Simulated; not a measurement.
# Alloy of ZnSe and BeSe (24 of 64 Zn sites exchanged), 128 atoms

How does this alloy cell relax, and what gap do PBEsol, HSE06 and r²SCAN give?

Program: an electronic-structure code, PAW, plane waves. These are calculated values, not measurements.

## 1. The starting cell

128 atoms (40 Zn, 24 Be, 64 Se); a = 15.391 Å, b = 15.391 Å, c = 15.391 Å, α = 60.00°, β = 60.00°, γ = 60.00°. All atoms were shaken off their sites by about 0.02 Å along each axis.

Steps to follow: (2) PBEsol cell relaxation at the single k point (½, ½, ½), on 1 × NVIDIA GB200 with 8 threads of Arm Neoverse-V2; (3) HSE06 single point at the Γ point alone, on 1 × NVIDIA GB200 with 8 threads of Arm Neoverse-V2; (4) r²SCAN single point at the Γ point alone, on 1 × NVIDIA GB200 with 8 threads of Arm Neoverse-V2.

## 2. PBEsol relaxation of the cell and the positions

Contents of in.yaml:

```yaml
crystal:
  lattice:
    - [0.000000, 10.883287, 10.883287]
    - [10.883287, 0.000000, 10.883287]
    - [10.883287, 10.883287, 0.000000]
  atoms:
    - { symbol: Zn, position: [0.998281, 0.001053, 0.000595] }
    - { symbol: Zn, position: [0.499042, 0.998112, 0.002760] }
    - { symbol: Zn, position: [0.001004, 0.996630, 0.501849] }
    - { symbol: Zn, position: [0.247159, 0.247927, 0.253408] }
    - { symbol: Zn, position: [0.498207, 0.501495, 0.998729] }
    - { symbol: Zn, position: [0.753127, 0.251518, 0.246039] }
    - { symbol: Zn, position: [0.998323, 0.500268, 0.499038] }
    - { symbol: Zn, position: [0.251496, 0.247715, 0.749086] }
    - { symbol: Zn, position: [0.747289, 0.753229, 0.252019] }
    - { symbol: Zn, position: [0.747393, 0.251165, 0.754080] }
    - { symbol: Zn, position: [0.250982, 0.250695, 0.999444] }
    - { symbol: Zn, position: [0.500905, 0.001366, 0.251108] }
    - { symbol: Zn, position: [0.998238, 0.001880, 0.751574] }
    - { symbol: Zn, position: [0.249292, 0.250146, 0.500228] }
    - { symbol: Zn, position: [0.498679, 0.500952, 0.249650] }
    - { symbol: Zn, position: [0.751270, 0.748462, 0.002457] }
    - { symbol: Zn, position: [0.749343, 0.248167, 0.501671] }
    - { symbol: Zn, position: [0.998549, 0.499181, 0.750693] }
    - { symbol: Zn, position: [0.251342, 0.750936, 0.500563] }
    - { symbol: Zn, position: [0.501810, 0.501160, 0.747020] }
    - { symbol: Zn, position: [0.749832, 0.749071, 0.499650] }
    - { symbol: Zn, position: [0.250758, 0.002536, 0.248037] }
    - { symbol: Zn, position: [0.501320, 0.251263, 0.000035] }
    - { symbol: Zn, position: [0.748484, 0.001162, 0.249151] }
    - { symbol: Zn, position: [0.000081, 0.752366, 0.999915] }
    - { symbol: Zn, position: [0.997030, 0.251171, 0.503057] }
    - { symbol: Zn, position: [0.249547, 0.500458, 0.250636] }
    - { symbol: Zn, position: [0.750904, 0.497616, 0.252845] }
    - { symbol: Zn, position: [0.499970, 0.749165, 0.500709] }
    - { symbol: Zn, position: [0.750160, 0.498962, 0.751771] }
    - { symbol: Zn, position: [0.248071, 0.001921, 0.001151] }
    - { symbol: Zn, position: [0.249579, 0.500638, 0.998641] }
    - { symbol: Zn, position: [0.250652, 0.999945, 0.499134] }
    - { symbol: Zn, position: [0.749834, 0.502915, 0.999148] }
    - { symbol: Zn, position: [0.752717, 0.999743, 0.497896] }
    - { symbol: Zn, position: [0.000280, 0.251621, 0.748449] }
    - { symbol: Zn, position: [0.500898, 0.749379, 0.248847] }
    - { symbol: Zn, position: [0.501073, 0.251266, 0.748106] }
    - { symbol: Zn, position: [0.750674, 0.500588, 0.500837] }
    - { symbol: Zn, position: [0.999618, 0.749717, 0.751320] }
    - { symbol: Be, position: [0.001324, 0.498275, 0.000542] }
    - { symbol: Be, position: [0.499948, 0.000593, 0.500403] }
    - { symbol: Be, position: [0.249425, 0.751411, 0.250005] }
    - { symbol: Be, position: [0.501099, 0.496679, 0.501800] }
    - { symbol: Be, position: [0.249683, 0.751337, 0.748439] }
    - { symbol: Be, position: [0.750394, 0.749765, 0.749856] }
    - { symbol: Be, position: [0.999310, 0.000593, 0.250914] }
    - { symbol: Be, position: [0.748943, 0.251377, 0.002397] }
    - { symbol: Be, position: [0.999915, 0.499456, 0.250186] }
    - { symbol: Be, position: [0.249063, 0.750676, 0.001106] }
    - { symbol: Be, position: [0.500124, 0.000338, 0.750657] }
    - { symbol: Be, position: [0.998291, 0.248920, 0.002346] }
    - { symbol: Be, position: [0.499660, 0.748314, 0.001991] }
    - { symbol: Be, position: [0.250682, 0.999540, 0.749380] }
    - { symbol: Be, position: [0.499114, 0.251700, 0.499046] }
    - { symbol: Be, position: [0.750202, 0.000494, 0.748799] }
    - { symbol: Be, position: [0.998395, 0.750881, 0.497909] }
    - { symbol: Be, position: [0.249931, 0.500852, 0.750389] }
    - { symbol: Be, position: [0.746280, 0.002450, 0.001293] }
    - { symbol: Be, position: [0.000730, 0.251469, 0.245598] }
    - { symbol: Be, position: [0.498038, 0.250501, 0.250277] }
    - { symbol: Be, position: [0.002640, 0.748788, 0.247366] }
    - { symbol: Be, position: [0.251327, 0.498200, 0.500693] }
    - { symbol: Be, position: [0.499348, 0.751081, 0.749155] }
    - { symbol: Se, position: [0.060591, 0.064065, 0.063697] }
    - { symbol: Se, position: [0.563500, 0.062566, 0.060343] }
    - { symbol: Se, position: [0.065287, 0.561266, 0.060394] }
    - { symbol: Se, position: [0.064805, 0.060793, 0.562183] }
    - { symbol: Se, position: [0.311525, 0.313555, 0.311195] }
    - { symbol: Se, position: [0.563248, 0.561121, 0.059904] }
    - { symbol: Se, position: [0.561445, 0.060898, 0.562692] }
    - { symbol: Se, position: [0.813021, 0.312747, 0.314056] }
    - { symbol: Se, position: [0.060336, 0.564750, 0.559599] }
    - { symbol: Se, position: [0.312713, 0.811226, 0.310168] }
    - { symbol: Se, position: [0.311247, 0.313249, 0.811989] }
    - { symbol: Se, position: [0.564094, 0.564644, 0.559828] }
    - { symbol: Se, position: [0.811836, 0.810980, 0.313894] }
    - { symbol: Se, position: [0.814713, 0.313806, 0.809897] }
    - { symbol: Se, position: [0.314872, 0.812535, 0.812121] }
    - { symbol: Se, position: [0.813570, 0.811250, 0.812177] }
    - { symbol: Se, position: [0.061519, 0.059886, 0.313764] }
    - { symbol: Se, position: [0.310068, 0.311320, 0.063883] }
    - { symbol: Se, position: [0.562417, 0.062045, 0.311376] }
    - { symbol: Se, position: [0.812464, 0.313067, 0.062789] }
    - { symbol: Se, position: [0.060653, 0.563421, 0.314790] }
    - { symbol: Se, position: [0.311229, 0.816028, 0.061157] }
    - { symbol: Se, position: [0.064311, 0.059209, 0.813263] }
    - { symbol: Se, position: [0.311145, 0.315436, 0.561195] }
    - { symbol: Se, position: [0.563881, 0.562621, 0.312007] }
    - { symbol: Se, position: [0.814626, 0.812947, 0.061795] }
    - { symbol: Se, position: [0.560802, 0.061928, 0.812643] }
    - { symbol: Se, position: [0.812640, 0.312547, 0.560885] }
    - { symbol: Se, position: [0.060934, 0.561562, 0.814932] }
    - { symbol: Se, position: [0.313106, 0.810630, 0.562394] }
    - { symbol: Se, position: [0.560025, 0.564799, 0.813588] }
    - { symbol: Se, position: [0.814192, 0.811112, 0.563621] }
    - { symbol: Se, position: [0.062487, 0.312066, 0.063852] }
    - { symbol: Se, position: [0.308478, 0.062539, 0.311156] }
    - { symbol: Se, position: [0.563144, 0.311803, 0.061936] }
    - { symbol: Se, position: [0.813300, 0.063447, 0.310147] }
    - { symbol: Se, position: [0.062970, 0.811377, 0.061607] }
    - { symbol: Se, position: [0.061667, 0.312806, 0.562167] }
    - { symbol: Se, position: [0.310431, 0.562695, 0.312142] }
    - { symbol: Se, position: [0.562668, 0.811533, 0.063222] }
    - { symbol: Se, position: [0.316500, 0.064371, 0.808348] }
    - { symbol: Se, position: [0.562078, 0.313996, 0.562437] }
    - { symbol: Se, position: [0.810396, 0.564513, 0.313680] }
    - { symbol: Se, position: [0.811592, 0.061095, 0.812960] }
    - { symbol: Se, position: [0.064919, 0.812078, 0.559094] }
    - { symbol: Se, position: [0.311932, 0.562174, 0.812853] }
    - { symbol: Se, position: [0.564373, 0.811274, 0.561966] }
    - { symbol: Se, position: [0.811309, 0.559950, 0.813250] }
    - { symbol: Se, position: [0.312638, 0.061009, 0.064095] }
    - { symbol: Se, position: [0.811403, 0.063489, 0.061974] }
    - { symbol: Se, position: [0.060533, 0.311882, 0.310818] }
    - { symbol: Se, position: [0.310879, 0.563172, 0.063235] }
    - { symbol: Se, position: [0.311828, 0.060831, 0.562686] }
    - { symbol: Se, position: [0.560878, 0.313820, 0.313083] }
    - { symbol: Se, position: [0.811722, 0.561027, 0.062771] }
    - { symbol: Se, position: [0.812626, 0.062476, 0.563000] }
    - { symbol: Se, position: [0.061289, 0.811367, 0.313591] }
    - { symbol: Se, position: [0.061772, 0.316179, 0.810865] }
    - { symbol: Se, position: [0.311029, 0.561671, 0.564497] }
    - { symbol: Se, position: [0.563036, 0.811955, 0.312077] }
    - { symbol: Se, position: [0.560055, 0.313020, 0.814778] }
    - { symbol: Se, position: [0.813348, 0.561144, 0.565518] }
    - { symbol: Se, position: [0.063122, 0.814925, 0.812196] }
    - { symbol: Se, position: [0.560156, 0.814004, 0.814503] }
kpoints:
  mp_grid: { grid: [1, 1, 1], shift: [0.5, 0.5, 0.5] }
hamiltonian:
  xc: pbesol
scf:
  occupations: { method: fermi_dirac, width: 0.01 }
relax:
  f_tol: 0.03
  max_steps: 80
  escape_saddle: false
  adjacent_minimum: "off"
  cell: { fix: [shape] }
output:
  forces: true
  eigenvalues: true
  populations: true
```

Run with:

```bash
$ dft run in.yaml --threads 8 --pin off --max-ram 118750MiB --runs-dir r --events-out ev --progress --plain --backend cuda --devices 0, --max-vram 170GiB
```

From the report of the run (the log itself wasn't saved):

```csv
item,value
plane waves,50629
k points,1
bands,932
electrons,1552
SCF iterations of the last step,6
free energy (eV),-480643.5185
E at zero smearing (eV),-480643.5185
Fermi energy (eV),8.420
largest force (eV/Å),0.006 on atom 71
pressure (GPa),0.00
```

Run time: 10 s. Hardware: 1 × NVIDIA GB200 with 8 threads of Arm Neoverse-V2, shared host; peak host memory 2.6 GiB.

Recorded steps of the relaxation (solves on a freshly chosen basis count as rows, and their energies jump a little):

```csv
accepted step,energy change (eV),largest force component (eV/Å),SCF cycles,pressure (GPa)
1,0.000,2.074,10,1.63
2,-7.265,0.427,8,1.19
3,-7.754,0.048,7,0.09
4,-7.760,0.035,7,0.00
5,-7.762,0.005,7,0.00
6,-7.762,0.005,6,0.00
```

Largest shifts, less the median shift:

```csv
atom,shift (Å),dx,dy,dz
Se76,0.246,-0.120,-0.134,-0.167
Se83,0.236,0.219,0.087,-0.003
Se112,0.235,0.128,-0.087,0.176
Se99,0.228,0.075,0.214,0.027
Se111,0.227,0.225,-0.001,0.026
Se106,0.225,-0.066,-0.210,-0.047
Se85,0.225,-0.083,-0.209,0.002
Se81,0.221,0.027,-0.217,0.028
```

|  | before | after | change |
| --- | --- | --- | --- |
| a (Å) | 15.391 | 15.398 | +0.04 % |
| b (Å) | 15.391 | 15.398 | +0.04 % |
| c (Å) | 15.391 | 15.398 | +0.04 % |
| volume (Å³/atom) | 20.142 | 20.169 | +0.13 % |

Bond lengths by pair after relaxation (within a distance cut, which drops stretched bonds):

```csv
pair,count,mean (Å),spread (Å),least,most
Be–Se,96,2.256,0.029,2.204,2.341
Se–Zn,160,2.424,0.015,2.390,2.461
```

Spacing of the frontier levels at the single k point (½, ½, ½): 2.90 eV (6.968 to 9.870 eV).

[end of part 1 of 2]
